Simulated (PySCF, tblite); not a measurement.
**C6H10GeS2: geometry, infrared bands and NMR shifts**

What infrared bands and NMR shifts should C6H10GeS2 (`CC#C[C@@H]1CS[CH2][GeH2][S]1`) show?

The runs use tblite 0.8.0 and PySCF 2.14.0, with density-fitted response routines of our own; the level of theory stands in each step. All values are computed, except where a source is named. Atoms count from 0, in the outputs and in this text.

## Step 1: Starting geometry

19 atoms, charge 0, multiplicity 1; geometry from: force field or distance geometry start.

Bonds of the start (Å): C0–C1 1.49, C1–C2 1.20, C2–C3 1.47, C3–C4 1.51, C4–S5 1.82, S5–C6 1.83, C6–Ge7 1.97, Ge7–S8 2.24, S8–C3 1.81, C0–H9 1.10, C0–H10 1.11, C0–H11 1.10, C3–H12 1.12, C4–H13 1.10, C4–H14 1.12, C6–H15 1.08, C6–H16 1.11, Ge7–H17 1.56, Ge7–H18 1.53.

## Step 2: Optimising the geometry with GFN2-xTB

What the job is given:

```
{"job": {"kind": "relax", "xc": "GFN2-xTB", "basis": "xTB"}, "charge": 0, "multiplicity": 1}
C      3.915500     0.619400     0.813500
C      2.587900    -0.017900     0.586000
C      1.526400    -0.551800     0.399800
C      0.226300    -1.179000     0.124300
C     -0.387900    -0.516300    -1.085900
S     -0.799000     1.233500    -0.770900
C     -2.541400     1.338200    -0.225800
Ge    -2.853600    -0.385500     0.667200
S     -0.865400    -0.924500     1.550300
H      4.567300     0.468700    -0.063800
H      3.792700     1.719700     0.919600
H      4.358200     0.157000     1.702400
H      0.337300    -2.282600     0.000700
H     -1.281500    -1.071500    -1.404100
H      0.398600    -0.470200    -1.886700
H     -3.197100     1.469200    -1.078700
H     -2.697700     2.133100     0.530600
H     -3.117800    -1.418800    -0.473800
H     -3.978600    -0.311200     1.707700
```

Command:

```sh
$ OMP_NUM_THREADS=1 python probes_run.py task.json out
```

One launch serves the whole session: the jobs run in the order shown.

What it wrote:

```text
step      E/eV     max force
  0    -715.39672    1.522
  1    -715.51847    1.609
  2    -715.55399    4.255
  3    -715.66976    0.729
  4    -715.70126    0.574
  5    -715.75989    0.531
  6    -715.78112    0.482
  7    -715.80333    0.347
  8    -715.81920    0.364
  9    -715.83818    0.400
 10    -715.85183    0.316
 11    -715.85911    0.202
 12    -715.86327    0.144
 13    -715.86705    0.159
 14    -715.87060    0.142
 15    -715.87349    0.136
 16    -715.87565    0.129
 17    -715.87775    0.127
 18    -715.88035    0.135
 19    -715.88312    0.132
 20    -715.88538    0.122
 21    -715.88717    0.115
 22    -715.88902    0.111
 23    -715.89126    0.146
 24    -715.89376    0.155
 25    -715.89603    0.102
 26    -715.89774    0.082
 27    -715.89904    0.086
 28    -715.90024    0.079
 29    -715.90147    0.082
 30    -715.90298    0.108
 31    -715.90500    0.116
 32    -715.90743    0.137
 33    -715.90986    0.120
 34    -715.91225    0.129
 35    -715.91490    0.141
 36    -715.91791    0.139
 37    -715.92096    0.127
 38    -715.92350    0.104
 39    -715.92549    0.115
 40    -715.92739    0.093
 41    -715.92943    0.147
 42    -715.93126    0.139
 43    -715.93254    0.077
 44    -715.93341    0.073
 45    -715.93412    0.065
 46    -715.93485    0.099
 47    -715.93556    0.086
 48    -715.93604    0.071
 49    -715.93665    0.051
 50    -715.93711    0.047
 51    -715.93745    0.040
 52    -715.93775    0.046
 53    -715.93804    0.047
 54    -715.93830    0.039
 55    -715.93852    0.028
 56    -715.93871    0.030
 57    -715.93890    0.036
 58    -715.93911    0.036
 59    -715.93931    0.030
 60    -715.93946    0.024
 61    -715.93956    0.018
 62    -715.93964    0.022
 63    -715.93973    0.025
 64    -715.93981    0.026
 65    -715.93988    0.017
 66    -715.93993    0.018
 67    -715.94001    0.022
 68    -715.94012    0.028
 69    -715.94026    0.029
 70    -715.94040    0.032
 71    -715.94051    0.035
 72    -715.94061    0.033
 73    -715.94074    0.031
 74    -715.94086    0.027
 75    -715.94095    0.022
 76    -715.94101    0.020
 77    -715.94106    0.017
 78    -715.94111    0.018
 79    -715.94117    0.019
 80    -715.94122    0.017
 81    -715.94127    0.019
 82    -715.94132    0.022
 83    -715.94139    0.029
 84    -715.94145    0.026
 85    -715.94150    0.016
 86    -715.94154    0.012
 87    -715.94156    0.012
 88    -715.94159    0.017
 89    -715.94162    0.019
 90    -715.94166    0.018
 91    -715.94172    0.016
 92    -715.94177    0.018
 93    -715.94183    0.018
 94    -715.94189    0.018
 95    -715.94196    0.019
 96    -715.94204    0.024
 97    -715.94210    0.022
 98    -715.94216    0.020
 99    -715.94223    0.024
100    -715.94231    0.022
101    -715.94240    0.022
102    -715.94249    0.025
103    -715.94262    0.030
104    -715.94285    0.040
105    -715.94325    0.085
106    -715.94323    0.114
107    -715.94359    0.382
108    -715.94488    0.153
109    -715.94635    0.107
110    -715.94622    0.280
111    -715.94764    0.616
112    -715.94880    0.410
113    -715.95171    0.096
114    -715.95246    0.335
115    -715.95548    0.337
116    -715.95827    0.213
117    -715.96394    0.143
118    -715.96817    0.191
119    -715.97434    0.192
120    -715.97961    0.238
121    -715.97840    0.295
122    -715.99087    0.383
123    -715.99870    0.189
124    -716.01280    0.213
125    -716.01813    0.414
126    -716.02676    0.262
127    -716.03501    0.192
128    -716.05605    0.267
129    -716.06252    0.350
130    -716.07187    0.327
131    -716.07932    0.240
132    -716.08776    0.300
133    -716.09840    0.339
134    -716.10770    0.269
135    -716.11624    0.247
136    -716.12186    0.338
137    -716.12656    0.303
138    -716.13179    0.196
139    -716.13671    0.352
140    -716.13924    0.180
141    -716.14079    0.103
142    -716.14165    0.080
143    -716.14227    0.064
144    -716.14300    0.079
145    -716.14360    0.047
146    -716.14392    0.043
147    -716.14411    0.034
148    -716.14427    0.027
149    -716.14445    0.027
150    -716.14467    0.041
151    -716.14492    0.046
152    -716.14516    0.036
153    -716.14534    0.027
154    -716.14547    0.026
155    -716.14559    0.025
156    -716.14570    0.022
157    -716.14578    0.022
158    -716.14584    0.016
159    -716.14590    0.022
160    -716.14598    0.029
161    -716.14612    0.034
162    -716.14633    0.047
163    -716.14657    0.054
164    -716.14681    0.046
165    -716.14700    0.030
166    -716.14716    0.030
167    -716.14734    0.034
168    -716.14756    0.053
169    -716.14779    0.053
170    -716.14798    0.036
171    -716.14811    0.030
172    -716.14822    0.027
173    -716.14832    0.031
174    -716.14842    0.029
175    -716.14850    0.025
176    -716.14856    0.015
177    -716.14860    0.015
178    -716.14863    0.014
179    -716.14865    0.009
```

Relaxation path: (not every step is listed)

```
step  energy from step 0 (eV)  largest force (eV/Å)
   0                   0.0000                1.5218
   1                  -0.1218                1.6091
   2                  -0.1573                4.2547
   3                  -0.2730                0.7293
   4                  -0.3045                0.5736
   5                  -0.3632                0.5305
   6                  -0.3844                0.4821
   7                  -0.4066                0.3475
   8                  -0.4225                0.3639
  24                  -0.4970                0.1547
  40                  -0.5307                0.0932
  56                  -0.5420                0.0302
  72                  -0.5439                0.0332
  88                  -0.5449                0.0169
 104                  -0.5461                0.0400
 120                  -0.5829                0.2377
 136                  -0.7251                0.3381
 152                  -0.7484                0.0357
 168                  -0.7508                0.0532
 174                  -0.7517                0.0289
 175                  -0.7518                0.0246
 176                  -0.7518                0.0150
 177                  -0.7519                0.0153
 178                  -0.7519                0.0139
 179                  -0.7519                0.0094
```

Close pairs (by a distance rule), those that changed most:

```
   bond  before (Å)  after (Å)  change (Å)
Ge7–H17       1.562      1.509      -0.052
  C3–S8       1.814      1.866      +0.052
  C0–C1       1.490      1.444      -0.046
 Ge7–S8       2.241      2.203      -0.038
 C4–H14       1.123      1.091      -0.032
  C2–C3       1.470      1.440      -0.030
Ge7–H18       1.534      1.508      -0.026
 C0–H10       1.112      1.090      -0.023
```

The final coordinates are the input of the step that follows.

## Step 3: Vibrational analysis with GFN2-xTB

What the job is given:

```
{"job": {"kind": "ir", "xc": "GFN2-xTB", "basis": "xTB"}, "charge": 0, "multiplicity": 1}
C      3.005125     0.685608     1.451292
C      2.008162    -0.044320     0.703743
C      1.217326    -0.670023     0.052943
C      0.190850    -1.370797    -0.674263
C     -0.408796    -0.525530    -1.794528
S     -0.733147     1.214081    -1.365789
C     -2.228902     1.036339    -0.340361
Ge    -1.843890    -0.081993     1.257912
S     -1.109922    -2.015187     0.498299
H      3.975487     0.594808     0.963942
H      2.731520     1.738972     1.503936
H      3.076703     0.285494     2.462311
H      0.594931    -2.293106    -1.104651
H     -1.336464    -0.969683    -2.159146
H      0.307384    -0.462798    -2.615820
H     -3.020530     0.612356    -0.959597
H     -2.506855     2.050550    -0.065066
H     -3.093957    -0.377602     2.050656
H     -0.834830     0.602083     2.146381
```

What it wrote:

```text
mode    cm-1     km/mol
  1      23.0      0.01
  2      47.5      1.18
  3      62.2      0.71
  4     114.4      1.37
  5     124.4      7.79
  6     167.4      4.22
  7     210.1      1.08
  8     229.5      0.27
  9     266.1      2.01
 10     275.7      1.04
 11     328.0      3.22
 12     385.0      8.99
 13     393.5     28.42
 14     428.8     18.51
 15     528.0      6.91
 16     555.0      9.63
 17     590.6     35.22
 18     610.1      7.02
 19     620.1    173.43
 20     698.0     33.02
 21     717.4     56.09
 22     735.2     78.67
 23     788.5    115.75
 24     797.1     85.94
 25     890.6     33.59
 26    1006.2      4.02
 27    1024.0      9.16
 28    1025.0      5.23
 29    1040.6     15.93
 30    1126.0      4.22
 31    1141.0      4.05
 32    1172.9     18.30
 33    1179.0      3.28
 34    1230.3      6.23
 35    1286.9      6.06
 36    1388.1      4.96
 37    1401.4      1.18
 38    1419.5      5.10
 39    1450.1      5.80
 40    1451.1      6.10
 41    1898.5    231.74
 42    1970.6    442.09
 43    2395.5     38.68
 44    2917.4     11.38
 45    2942.1     13.02
 46    2967.2     14.96
 47    2982.9      8.22
 48    3005.4      5.69
 49    3005.5     16.86
 50    3006.7     19.36
 51    3012.7     19.78
```

Which atoms move in the most intense modes:

```
cm⁻¹  km/mol                                  atoms
 620   173.4                      H17 69 %, C6 12 %
 717    56.1     C6 21 %, C4 21 %, S5 20 %, C3 11 %
 735    78.7  C6 35 %, H15 17 %, H16 15 %, H18 12 %
 788   115.8            H18 30 %, H17 30 %, C3 15 %
 797    85.9   C3 22 %, H17 19 %, H18 18 %, C0 10 %
1898   231.7                     H18 50 %, H17 49 %
1971   442.1                     H17 49 %, H18 49 %
2396    38.7                       C1 50 %, C2 48 %
```

## Step 4: Shielding tensors: PBE0/pcSseg-1

The job, as its differences from that of step 3:

```diff
@@ -1,2 +1,2 @@
-{"job": {"kind": "ir", "xc": "GFN2-xTB", "basis": "xTB"}, "charge": 0, "multiplicity": 1}
+{"job": {"kind": "nmr", "xc": "PBE0", "basis": "pcSseg-1"}, "charge": 0, "multiplicity": 1}
 C      3.005125     0.685608     1.451292
```

With the program's defaults for keys left out, this is: GIAO PBE0/pcSseg-1 NMR shielding, non-relativistic, gas phase.

What it wrote:

```text
coarse grid: 75848 points
cycle   1  E = -3106.8048930264  dE =  4.904e-01  |g| = 9.312e-01  |ddm| = 4.624e+00
cycle   2  E = -3106.7914857628  dE =  1.341e-02  |g| = 9.409e-01  |ddm| = 1.455e+00
cycle   3  E = -3106.8881938255  dE = -9.671e-02  |g| = 1.040e-01  |ddm| = 7.753e-01
cycle   4  E = -3106.8889246135  dE = -7.308e-04  |g| = 6.616e-02  |ddm| = 1.369e-01
cycle   5  E = -3106.8899349211  dE = -1.010e-03  |g| = 1.766e-02  |ddm| = 7.102e-02
cycle   6  E = -3106.8900092668  dE = -7.435e-05  |g| = 4.154e-03  |ddm| = 2.128e-02
cycle   7  E = -3106.8900136819  dE = -4.415e-06  |g| = 9.836e-04  |ddm| = 6.477e-03
final grid: 157504 points
cycle   8  E = -3106.8899809157  dE =  1.227e-07  |g| = 1.331e-03  |ddm| = 4.285e-03
cycle   9  E = -3106.8899804015  dE =  5.142e-07  |g| = 1.929e-03  |ddm| = 4.166e-03
cycle  10  E = -3106.8899813964  dE = -9.950e-07  |g| = 1.335e-04  |ddm| = 2.353e-03
cycle  11  E = -3106.8899814003  dE = -3.856e-09  |g| = 4.903e-05  |ddm| = 1.594e-04
cycle  12  E = -3106.8899814009  dE = -5.539e-10  |g| = 1.171e-05  |ddm| = 4.715e-05
converged SCF energy = -3106.8899814009

GIAO shielding tensors (ppm)
atom      isotropic    diamagn.    paramagn.     s11        s22        s33       span
  0 C      181.886     252.873     -70.987    174.433    174.885    196.339     21.906
  1 C       88.177     268.268    -180.091     11.024     21.622    231.885    220.861
  2 C      103.187     264.318    -161.131     11.121     23.835    274.605    263.483
  3 C      152.802     247.718     -94.916    139.268    151.728    167.409     28.141
  4 C      140.608     249.119    -108.511    123.869    141.452    156.504     32.635
  5 S      531.210    1056.376    -525.166    416.155    467.031    710.444    294.289
  6 C      166.538     254.353     -87.816    155.089    165.376    179.148     24.060
  7 Ge    1455.863    2755.152   -1299.289   1335.400   1495.434   1536.753    201.353
  8 S      537.327    1056.698    -519.371    262.504    521.371    828.106    565.602
  9 H       29.566      26.733       2.833     24.031     27.341     37.327     13.296
 10 H       29.423      31.056      -1.633     23.932     28.686     35.650     11.719
 11 H       29.508      27.938       1.570     24.203     27.868     36.452     12.249
 12 H       28.020      29.917      -1.897     23.609     24.952     35.499     11.890
 13 H       28.507      30.882      -2.375     24.503     27.662     33.357      8.855
 14 H       29.036      30.329      -1.294     23.216     27.304     36.587     13.371
 15 H       29.259      30.174      -0.916     23.678     27.952     36.145     12.466
 16 H       30.146      30.731      -0.586     24.816     27.327     38.294     13.478
 17 H       27.251      28.510      -1.260     20.686     21.002     40.064     19.377
 18 H       26.421      29.539      -3.118     20.119     22.470     36.673     16.554
```

It took 77 s on 1 thread of Arm Neoverse V1, shared host; peak memory 1.1 GiB.

Shifts follow as δ = σ(reference) − σ, with reference shieldings (ppm) from runs at the same level and on the same kind of geometry: 1H TMS 31.72, 13C TMS 186.9, 33S CS2 504, 73Ge GeMe4 1331. The references are single molecules in the gas phase. Atoms listed in one row are averaged.

```
       atoms                                                   environment  σ (ppm)  δ (ppm)
          C1                                                 alkyne carbon     88.2     98.7
          C2                                                 alkyne carbon    103.2     83.7
          C4                                           sp3 CH2 bonded to S    140.6     46.3
          C3                                propargylic sp3 CH bonded to S    152.8     34.1
          C6                                    sp3 CH2 bonded to Ge and S    166.5     20.4
          C0                                     propargylic methyl carbon    181.9      5.0
         H18  hydrogen on a germanium bonded to C, S, in a 6-membered ring    26.42     5.30
         H17  hydrogen on a germanium bonded to C, S, in a 6-membered ring    27.25     4.47
         H12                  hydrogen on a propargylic sp3 CH bonded to S    28.02     3.70
         H13                            hydrogen on an sp3 CH2 bonded to S    28.51     3.21
         H14                            hydrogen on an sp3 CH2 bonded to S    29.04     2.68
         H15                     hydrogen on an sp3 CH2 bonded to Ge and S    29.26     2.46
H9, H10, H11                       hydrogen on a propargylic methyl carbon    29.50     2.22
         H16                     hydrogen on an sp3 CH2 bonded to Ge and S    30.15     1.57
          S5                                                sulfide sulfur      531      -27
          S8                  sulfur bonded to C, Ge, in a 6-membered ring      537      -34
         Ge7           germanium bonded to C, S, 2 H, in a 6-membered ring     1456     -125
```

Charges from the same density, by scheme (e):

```
atoms  Mulliken    IAO  Hirshfeld  ESP fit
   C0     -0.19  -0.44      -0.09    -0.48
   C1     -0.33  -0.02      -0.04     0.25
   C2      0.15  -0.09      -0.09    -0.47
   C3     -0.41  -0.18      -0.02     0.32
   C4     -0.23  -0.34      -0.08    -0.47
   S5      0.00   0.09       0.00    -0.10
   C6     -0.56  -0.60      -0.16    -0.53
  Ge7      0.36   0.58       0.30     0.46
   S8     -0.14  -0.18      -0.10    -0.32
```

Mayer bond orders: C0–C1 1.23, C1–C2 2.62, C2–C3 0.97, C3–C4 0.96, C4–S5 1.03, S5–C6 0.97, C6–Ge7 0.88, Ge7–S8 1.00, S8–C3 1.02.

Ring of atoms C3, C4, S5, C6, Ge7, S8: NICS(0) -2.0, NICS(1) -1.3, NICS(1)zz 6.1 ppm (means of both faces).

## Step 5: Results

| quantity | value |
| --- | --- |
| strongest single infrared mode (GFN2-xTB) | 1971 cm⁻¹, 442 km/mol |
| zero-point energy (GFN2-xTB) | 84.4 kcal/mol |
| 13C shifts against TMS (PBE0/pcSseg-1) | 98.7, 83.7, 46.3, 34.1, 20.4, 5.0 ppm |
| 1H shifts against TMS (PBE0/pcSseg-1, means over atoms taken as alike) | 5.30, 4.47, 3.70, 3.21, 2.68, 2.46, 2.22, 1.57 ppm |
| 33S shifts against CS2 (PBE0/pcSseg-1) | -27, -34 ppm |
| 73Ge shifts against GeMe4 (PBE0/pcSseg-1) | -125 ppm |

**Reading.** Relaxing lowered the energy by 0.752 eV in 179 steps; the close pair that moved most is Ge7–H17, from 1.562 to 1.509 Å. No mode is imaginary among the 51: a minimum at this level. The strongest single mode, at 1971 cm⁻¹, moves mainly H17 and H18. Unscaled tight-binding wavenumbers are off by several per cent, some by more. Its intensities can rank the bands wrongly. At PBE0/pcSseg-1: Shielding is most anisotropic at S8 (span 566 ppm, paramagnetic term -519 ppm). Spin-orbit coupling is left out, which matters for shieldings and couplings at and beside the heavy atoms.
